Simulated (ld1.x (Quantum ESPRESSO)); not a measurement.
**Pseudopotential generation for Zn: TM, PBE**

Task: generate the file, and judge it by its errors in other configurations, its logarithmic derivatives, its ghosts and its cutoff.

Program: ld1.x (Quantum ESPRESSO) 7.5. Reference atom: PBE, scalar-relativistic, spherical and spin-unpolarised. All values are calculated.

## 1. Starting point

The settings as typed:

```json
{"element": "zinc (Zn, Z = 30)", "type": "norm-conserving Troullier–Martins (Kleinman–Bylander form)", "frozen core": "[Ar]", "valence charge": "12", "reference configuration": "3d10 4s2 4p0", "partial waves": "4s (bound): rc 1.90 bohr; 4p (bound, empty): rc 3.15 bohr; 3d (bound): rc 1.10 bohr", "local potential": "the d channel", "core correction": "Bessel-smoothed model core inside 0.55 bohr"}
```

The outer shells as boxes (Hund's rule for the drawing; the calculation is spin-unpolarised):

```
[Ar] core
3d [↑↓][↑↓][↑↓][↑↓][↑↓]
4s [↑↓]
4p [  ][  ][  ]
```

An earlier all-electron run gives the scale for the radii.

All-electron outer shells of the reference configuration (PBE, scalar-relativistic, ld1.x):

```
shell  level (eV)  outermost node (bohr)  outermost maximum (bohr)
   3s     -129.23                   0.28                      0.59
   3p      -83.40                   0.25                      0.59
   3d      -10.14                      –                      0.57
   4s       -5.98                   0.85                      2.09
   4p       -1.12                   0.92                      3.08
```

## 2. The generation run

Zn.in reads:

```
 &input
   title='Zn', zed=30., rel=1, dft='PBE', iswitch=3,
   config='[Ar] 3d10 4s2 4p0',
   nld=3, rlderiv=3.40, eminld=-3.0, emaxld=5.0, deld=0.02
 /
 &inputp
   pseudotype=2, tm=.true., lloc=2,
   nlcc=.true., new_core_ps=.true., rcore=0.55,
   file_pseudopw='Zn.UPF', file_wfcaegen='ae.wfc', file_wfcncgen='nc.wfc', file_beta='beta', file_chi='chi'
 /
3
4S  1  0   2.00   0.00  1.90  1.90  0.0
4P  2  1   0.00   0.00  3.15  3.15  0.0
3D  3  2  10.00   0.00  1.10  1.10  0.0
 &test
   configts(1)='3d10 4s2 4p0'
 /
```

Launch:

```
ld1.x < Zn.in > Zn.out
```

The output, Zn.out (without the banner and most projector matrices):

```text
     Program LD1 v.7.5
     --------------------------- All-electron run ----------------------------

     Zn
     scalar relativistic calculation

     atomic number is 30.00
     dft =PBE   lsd =0 sic =0 latt =0  beta=0.20 tr2=1.0E-14
     Exchange-correlation= PBE
                           (   1   4   3   4   0   0   0)
     mesh =1201 r(mesh) =  99.36527 a.u. xmin = -7.00 dx = 0.01250
     1 Ry =  13.60569312 eV, c = 137.03599908

     n l     nl                  e(Ry)          e(Ha)          e(eV)
     1 0     1S 1( 2.00)      -700.1289      -350.0645     -9525.7391
     2 0     2S 1( 2.00)       -85.1358       -42.5679     -1158.3320
     2 1     2P 1( 6.00)       -73.7947       -36.8974     -1004.0284
     3 0     3S 1( 2.00)        -9.4984        -4.7492      -129.2320
     3 1     3P 1( 6.00)        -6.1299        -3.0650       -83.4022
     3 2     3D 1(10.00)        -0.7453        -0.3726       -10.1401
     4 0     4S 1( 2.00)        -0.4394        -0.2197        -5.9784
     4 1     4P 1( 0.00)        -0.0820        -0.0410        -1.1157

     final scf error:  2.0E-15 reached in  27 iterations

     Etot =   -3592.040867 Ry,   -1796.020433 Ha,  -48872.205716 eV

     Ekin =    3649.231452 Ry,    1824.615726 Ha,   49650.323265 eV
     Encl =   -8655.752198 Ry,   -4327.876099 Ha, -117767.508157 eV
     Eh   =    1557.506062 Ry,     778.753031 Ha,   21190.949512 eV
     Exc  =    -143.026182 Ry,     -71.513091 Ha,   -1945.970336 eV

     normalization and overlap integrals

     s(1S/1S) =  1.000000  <r> =   0.0503  <r2> =    0.0034  r(max) =   0.0329
     s(2S/2S) =  1.000000  <r> =   0.2262  <r2> =    0.0604  r(max) =   0.1894
     s(2P/2P) =  1.000000  <r> =   0.1983  <r2> =    0.0482  r(max) =   0.1513
     s(3S/3S) =  1.000000  <r> =   0.6810  <r2> =    0.5360  r(max) =   0.5908
     s(3P/3P) =  1.000000  <r> =   0.7133  <r2> =    0.6015  r(max) =   0.5908
     s(3D/3D) =  1.000000  <r> =   0.9115  <r2> =    1.1324  r(max) =   0.5691
     s(4S/4S) =  1.000000  <r> =   2.6547  <r2> =    8.2934  r(max) =   2.0882
     s(4P/4P) =  1.000000  <r> =   4.3426  <r2> =   23.2889  r(max) =   3.0765

     ------------------------ End of All-electron run ------------------------

     --------------------- Generating NC pseudopotential ---------------------

      Generating local pot.: lloc=2, matching radius rcloc =   1.1000

      Computing core charge for nlcc:

       r > 0.56 : true rho core
      Core charge pseudized with two Bessel functions
      Integrated core pseudo-charge :   9.00

      Wfc   4S  rcut= 1.913  Using Troullier-Martins method

      Wfc   4P  rcut= 3.154  Using Troullier-Martins method

     ------------------- End of pseudopotential generation -------------------

     [... the all-electron block is printed once more ...]


     Computing logarithmic derivative in   3.37897
     Computing logarithmic derivative in   3.37897
     Computing the partial wave expansion
     R is outside the sphere for l=    0 j= 0.00
     R is outside the sphere for l=    1 j= 0.00
       no projector for channel:   2

     ---------------------- Testing the pseudopotential ----------------------

     Zn
     scalar relativistic calculation

     atomic number is 30.00   valence charge is 12.00
     dft =PBE   lsd =0 sic =0 latt =0  beta=0.20 tr2=1.0E-14
     mesh =1201 r(mesh) =  99.36527 xmin = -7.00 dx = 0.01250

     n l     nl             e AE (Ry)        e PS (Ry)    De AE-PS (Ry)
     3 2     3D   1(10.00)       -0.74529       -0.74530        0.00001
     1 0     4S   1( 2.00)       -0.43941       -0.43941        0.00000
     2 1     4P   1( 0.00)       -0.08200       -0.08200        0.00000

     eps = 2.7E-15  iter = 19

     Etot =   -3592.040867 Ry,   -1796.020433 Ha,  -48872.205716 eV
     Etotps =  -144.801537 Ry,     -72.400769 Ha,   -1970.125282 eV

     Ekin =     182.785942 Ry,      91.392971 Ha,    2486.929436 eV
     Encl =    -403.604923 Ry,    -201.802461 Ha,   -5491.324725 eV
     Ehrt =     120.164032 Ry,      60.082016 Ha,    1634.914950 eV
     Ecxc =     -45.164609 Ry,     -22.582304 Ha,    -614.495807 eV
     (Ecc =     -19.114102 Ry,      -9.557051 Ha,    -260.060607 eV)
     Epseu=       1.018020 Ry,       0.509010 Ha,      13.850865 eV

     ---------------------- End of pseudopotential test ----------------------
```

It took 1.5 s on 1 thread of Neoverse-V1, shared host. This counts the later configuration tests of the new file too.

Partial waves on a coarse radial grid (AE all-electron, PS pseudo):

| r (bohr) | 4p AE | 4p PS |
| --- | --- | --- |
| 0.158 | 0.0790 | 0.0040 |
| 0.315 | -0.0708 | 0.0156 |
| 0.473 | -0.1541 | 0.0346 |
| 0.630 | -0.1380 | 0.0603 |
| 0.788 | -0.0704 | 0.0920 |
| 0.945 | 0.0127 | 0.1282 |
| 1.102 | 0.0950 | 0.1680 |
| 1.260 | 0.1702 | 0.2101 |
| 1.418 | 0.2356 | 0.2529 |
| 1.575 | 0.2907 | 0.2946 |
| 1.732 | 0.3369 | 0.3339 |
| 1.890 | 0.3751 | 0.3699 |
| 2.047 | 0.4059 | 0.4010 |
| 2.205 | 0.4305 | 0.4270 |
| 2.362 | 0.4494 | 0.4474 |
| 2.520 | 0.4635 | 0.4626 |
| 2.678 | 0.4733 | 0.4730 |
| 2.835 | 0.4794 | 0.4793 |
| 2.992 | 0.4823 | 0.4823 |
| 3.150 | 0.4825 | 0.4825 |
| 3.308 | 0.4805 | 0.4805 |
| 3.465 | 0.4765 | 0.4765 |
| 3.622 | 0.4709 | 0.4709 |
| 3.780 | 0.4640 | 0.4640 |
| 3.938 | 0.4561 | 0.4561 |
| 4.095 | 0.4473 | 0.4473 |

## 3. Configuration tests

Zn.test.in reads:

```
 &input
   title='Zn', zed=30., rel=1, dft='PBE', iswitch=2,
   config='[Ar] 3d10 4s2 4p0'
 /
 &test
   file_pseudo='Zn.UPF', nconf=8,
   configts(1)='3d10 4s2 4p0',
   configts(2)='3d10 4s1 4p0',
   configts(3)='3d10 4s0 4p0',
   configts(4)='3d9 4s0 4p0',
   configts(5)='3d9 4s2 4p0',
   configts(6)='3d8 4s0 4p0',
   configts(7)='3d10 4s0 4p1',
   configts(8)='3d10 4s1 4p1'
 /
```

Launch:

```
ld1.x < Zn.test.in > Zn.test.out
```

Zn.test.out, the pseudopotential blocks, each with the warnings that came before it:

```text
     ---------------------- Testing the pseudopotential ----------------------

     Zn
     scalar relativistic calculation

     atomic number is 30.00   valence charge is 12.00
     dft =PBE   lsd =0 sic =0 latt =0  beta=0.20 tr2=1.0E-14
     mesh =1201 r(mesh) =  99.36527 xmin = -7.00 dx = 0.01250

     n l     nl             e AE (Ry)        e PS (Ry)    De AE-PS (Ry)
     3 2     3D   1(10.00)       -0.74529       -0.74530        0.00001
     1 0     4S   1( 2.00)       -0.43941       -0.43941        0.00000
     2 1     4P   1( 0.00)       -0.08200       -0.08200        0.00000

     eps = 2.0E-15  iter = 19

     Etot =   -3592.040867 Ry,   -1796.020433 Ha,  -48872.205716 eV
     Etotps =  -144.801537 Ry,     -72.400769 Ha,   -1970.125283 eV

     Ekin =     182.785942 Ry,      91.392971 Ha,    2486.929435 eV
     Encl =    -403.604923 Ry,    -201.802461 Ha,   -5491.324725 eV
     Ehrt =     120.164032 Ry,      60.082016 Ha,    1634.914950 eV
     Ecxc =     -45.164609 Ry,     -22.582304 Ha,    -614.495807 eV
     (Ecc =     -19.114102 Ry,      -9.557051 Ha,    -260.060607 eV)
     Epseu=       1.018020 Ry,       0.509010 Ha,      13.850865 eV

     ---------------------- End of pseudopotential test ----------------------

     ---------------------- Testing the pseudopotential ----------------------

     Zn
     [...]
     n l     nl             e AE (Ry)        e PS (Ry)    De AE-PS (Ry)
     3 2     3D   1(10.00)       -1.45234       -1.44774       -0.00460
     1 0     4S   1( 1.00)       -1.02881       -1.03010        0.00129
     2 1     4P   1( 0.00)       -0.57164       -0.57301        0.00136

     eps = 7.5E-15  iter = 18

     Etot =   -3591.314101 Ry,   -1795.657050 Ha,  -48862.317563 eV
     Etotps =  -144.074213 Ry,     -72.037107 Ha,   -1960.229532 eV
     dEtot_ae =       0.726766 Ry
     dEtot_ps =       0.727324 Ry,   Delta E=      -0.000558 Ry

     [...]
     ---------------------- End of pseudopotential test ----------------------

     ---------------------- Testing the pseudopotential ----------------------

     Zn
     [...]
     n l     nl             e AE (Ry)        e PS (Ry)    De AE-PS (Ry)
     3 2     3D   1(10.00)       -2.26787       -2.25919       -0.00868  !
     1 0     4S   1( 0.00)       -1.69262       -1.69805        0.00543  !
     2 1     4P   1( 0.00)       -1.15083       -1.15788        0.00705  !

     eps = 8.1E-16  iter = 17

     Etot =   -3589.958585 Ry,   -1794.979293 Ha,  -48843.874834 eV
     Etotps =  -142.715547 Ry,     -71.357774 Ha,   -1941.743939 eV
     dEtot_ae =       2.082281 Ry
     dEtot_ps =       2.085990 Ry,   Delta E=      -0.003709 Ry

     [...]
     ---------------------- End of pseudopotential test ----------------------

     Warning: n=1, l=0 expected 0 nodes, found 1
     Warning: n=2, l=1 expected 0 nodes, found 1
     ---------------------- Testing the pseudopotential ----------------------

     Zn
     [...]
     n l     nl             e AE (Ry)        e PS (Ry)    De AE-PS (Ry)
     3 2     3D   1( 9.00)       -3.72772       -3.75065        0.02294  !
     1 0     4S   1( 0.00)       -2.61361       -2.83001        0.21640  !
     2 1     4P   1( 0.00)       -1.95828       -1.95828        0.00000

     eps = 3.0E-15  iter = 14

     Etot =   -3586.979404 Ry,   -1793.489702 Ha,  -48803.341013 eV
     Etotps =  -139.731638 Ry,     -69.865819 Ha,   -1901.145791 eV
     dEtot_ae =       5.061462 Ry
     dEtot_ps =       5.069899 Ry,   Delta E=      -0.008437 Ry

     [...]
     ---------------------- End of pseudopotential test ----------------------

     ---------------------- Testing the pseudopotential ----------------------

     Zn
     [...]
     n l     nl             e AE (Ry)        e PS (Ry)    De AE-PS (Ry)
     3 2     3D   1( 9.00)       -1.93404       -1.95710        0.02306  !
     1 0     4S   1( 2.00)       -1.16804       -1.16272       -0.00532  !
     2 1     4P   1( 0.00)       -0.65977       -0.65977        0.00000

     eps = 4.6E-16  iter = 17

     Etot =   -3590.725187 Ry,   -1795.362593 Ha,  -48854.304978 eV
     Etotps =  -143.475421 Ry,     -71.737711 Ha,   -1952.082550 eV
     dEtot_ae =       1.315680 Ry
     dEtot_ps =       1.326116 Ry,   Delta E=      -0.010436 Ry

     [...]
     ---------------------- End of pseudopotential test ----------------------

     ---------------------- Testing the pseudopotential ----------------------

     Zn
     [...]
     n l     nl             e AE (Ry)        e PS (Ry)    De AE-PS (Ry)
     3 2     3D   1( 8.00)       -5.39104       -5.47766        0.08662  !
     1 0     4S   1( 0.00)       -3.64200       -4.58905        0.94705  !
     2 1     4P   1( 0.00)       -2.88474       -2.88474        0.00000

     eps = 2.2E-16  iter = 14

     Etot =   -3582.436132 Ry,   -1791.218066 Ha,  -48741.526649 eV
     Etotps =  -135.135759 Ry,     -67.567879 Ha,   -1838.615666 eV
     dEtot_ae =       9.604734 Ry
     dEtot_ps =       9.665779 Ry,   Delta E=      -0.061044 Ry

     [...]
     ---------------------- End of pseudopotential test ----------------------

     ---------------------- Testing the pseudopotential ----------------------

     Zn
     [...]
     n l     nl             e AE (Ry)        e PS (Ry)    De AE-PS (Ry)
     3 2     3D   1(10.00)       -1.58374       -1.57497       -0.00877  !
     1 0     4S   1( 0.00)       -1.11084       -1.11137        0.00053
     2 1     4P   1( 1.00)       -0.63824       -0.63946        0.00122

     eps = 1.6E-15  iter = 18

     Etot =   -3590.849298 Ry,   -1795.424649 Ha,  -48855.993599 eV
     Etotps =  -143.609743 Ry,     -71.804872 Ha,   -1953.910096 eV
     dEtot_ae =       1.191569 Ry
     dEtot_ps =       1.191794 Ry,   Delta E=      -0.000226 Ry

     [...]
     ---------------------- End of pseudopotential test ----------------------

     ---------------------- Testing the pseudopotential ----------------------

     Zn
     [...]
     n l     nl             e AE (Ry)        e PS (Ry)    De AE-PS (Ry)
     3 2     3D   1(10.00)       -0.90727       -0.90390       -0.00337
     1 0     4S   1( 1.00)       -0.54398       -0.54394       -0.00004
     2 1     4P   1( 1.00)       -0.15440       -0.15449        0.00009

     eps = 5.8E-15  iter = 23

     Etot =   -3591.667036 Ry,   -1795.833518 Ha,  -48867.119490 eV
     Etotps =  -144.427706 Ry,     -72.213853 Ha,   -1965.039045 eV
     dEtot_ae =       0.373831 Ry
     dEtot_ps =       0.373832 Ry,   Delta E=      -0.000001 Ry

     [...]
     ---------------------- End of pseudopotential test ----------------------
```

Energies count from the reference configuration 3d10 4s2 4p0; the error is all-electron less pseudo. A star marks tests that logged a warning.

```tsv
valence configuration	charge	ΔE all-electron (eV)	error AE − PS (meV)
3d10 4s1 4p0	+1	9.888	-7.6
3d10 4s0 4p0	+2	28.331	-50
3d9 4s0 4p0 *	+3	68.865	-115
3d9 4s2 4p0	+1	17.901	-142
3d8 4s0 4p0	+4	130.679	-831
3d10 4s0 4p1	+1	16.212	-3.1
3d10 4s1 4p1	0	5.086	0.0
```

## 4. Scattering by logarithmic derivatives

Taken from the files of the generation run. The phase is arctan(r·u′/u) with u = r·R, unwrapped, with energies in Ry. A pole is an energy at which the radial function vanishes at the test radius. The pseudo phase is shifted by a multiple of π to meet the all-electron one at the reference energy. Levels narrower than the energy grid can be missing from the poles. The last column is the largest difference on the grid between −1 and +1 Ry.

| channel | radius (bohr) | reference (Ry) | poles AE | poles PS | window around the reference with phases within 0.05 rad (Ry) | largest difference near zero (rad) |
| --- | --- | --- | --- | --- | --- | --- |
| s | 3.38 | -0.44 | 0.01, 4.04 | 0.00, 3.19 | below 1.2 | 0.013 |
| p | 3.38 | -0.08 | 0.77, 4.90 | 0.75, 4.28 | below 1.8 | 0.004 |
| d | 3.38 | -0.75 | -0.73, 2.13 | -0.73, 2.16 | below 3.5 | 0.021 |

Phases (rad) along the scan:

```
E (Ry)    d AE    d PS    s AE    s PS
 -3.00   1.405   1.405   1.384   1.384
 -2.52   1.391   1.391   1.362   1.362
 -2.04   1.373   1.373   1.330   1.330
 -1.56   1.347   1.347   1.273   1.272
 -1.08   1.301   1.301   1.131   1.130
 -0.60  -1.827  -1.827   0.017   0.015
 -0.12  -1.962  -1.962  -1.498  -1.498
  0.36  -2.248  -2.245  -1.698  -1.701
  0.84  -3.512  -3.491  -1.845  -1.857
  1.32  -4.418  -4.410  -2.140  -2.224
  1.80  -4.635  -4.630  -3.389  -3.797
  2.28  -4.740  -4.734  -4.322  -4.454
  2.76  -4.827  -4.818  -4.537  -4.623
  3.24  -4.947  -4.926  -4.629  -4.723
  3.72  -5.285  -5.188  -4.684  -4.855
  4.20  -6.952  -6.602  -4.726  -6.281
  4.68  -7.575  -7.514  -4.763  -7.689
```

## 5. Plane-wave convergence, by spherical Bessel functions

This step uses the generator's waves and projectors in a separate script. Basis: spherical Bessel functions vanishing at 20 bohr, q² up to the cutoff; potential fixed at the reference.

All-electron valence levels (Ry): 4s -0.4394, 4p -0.0820, 3d -0.7453. The lowest levels of each channel (Ry) by cutoff; the last column sums, over occupied levels, occupation times the distance from the level at 400 Ry. A positive value at high cutoff is not a bound level.

```csv
cutoff (Ry),s #1,s #2,p #1,p #2,d #1,f #1,Σ f·Δε (mRy)
8,-0.9682,-0.4183,-0.0819,0.0509,0.0655,0.1145,8150.6
15,-7.7102,-0.4354,-0.0820,0.0509,0.0654,0.1145,8115.2
25,-16.9145,-0.4381,-0.0820,-0.0374,0.0653,0.1145,8108.5
40,-24.4857,-0.4394,-4.1386,-0.0820,0.0651,0.1145,8103.7
55,-27.4311,-0.4394,-7.3177,-0.0820,0.0645,0.1145,8097.9
90,-29.6393,-0.4394,-10.6583,-0.0820,-0.2316,0.1145,5137.2
120,-29.9461,-0.4394,-11.4861,-0.0820,-0.5998,0.1145,1455.0
180,-29.9774,-0.4394,-11.6658,-0.0820,-0.7427,0.1145,26.2
200,-29.9790,-0.4394,-11.6668,-0.0820,-0.7448,0.1145,5.3
260,-29.9825,-0.4394,-11.6681,-0.0820,-0.7450,0.1145,2.8
400,-29.9833,-0.4394,-11.6694,-0.0820,-0.7453,0.1145,0.0
```

The sum stays within 10 mRy from 200 Ry and within 1 mRy only somewhere over 300 Ry. The sum leaves out empty levels, which can need more. Ghost test: ghost states, bound below the all-electron valence or empty levels of the same l: s at -407.9 eV, p at -158.8 eV.

## 6. Outcome

```
                                                quantity                             value
               cutoffs for 10 and 1 mRy, occupied levels            200 Ry and over 300 Ry
                                            bound ghosts  s at -407.94 eV, p at -158.77 eV
                            largest test error (AE − PS)         -831 meV, for 3d8 4s0 4p0
largest phase difference near zero energy, channels read                         0.021 rad
```

In words: A bound ghost (s, p) makes it unfit for use: electrons can fall into a state that the atom doesn't have. The worst unpolarised test, 3d8 4s0 4p0, is off by 831 meV on 130.7 eV; by total energies transferability rates as poor. That test lies far up in energy; among those under 40 eV, nearer to bonding, the largest error is 142 meV. By its cutoff, 200 Ry for the looser tolerance, it is very hard. The tighter tolerance needs over 300 Ry, and converged work needs a cutoff nearer that. The slowest occupied level is 3d: taken alone it needs 200 Ry to come within 1 mRy, against 30 Ry for 4s. Near zero energy the phases of the channels with partial waves agree within 0.021 rad.
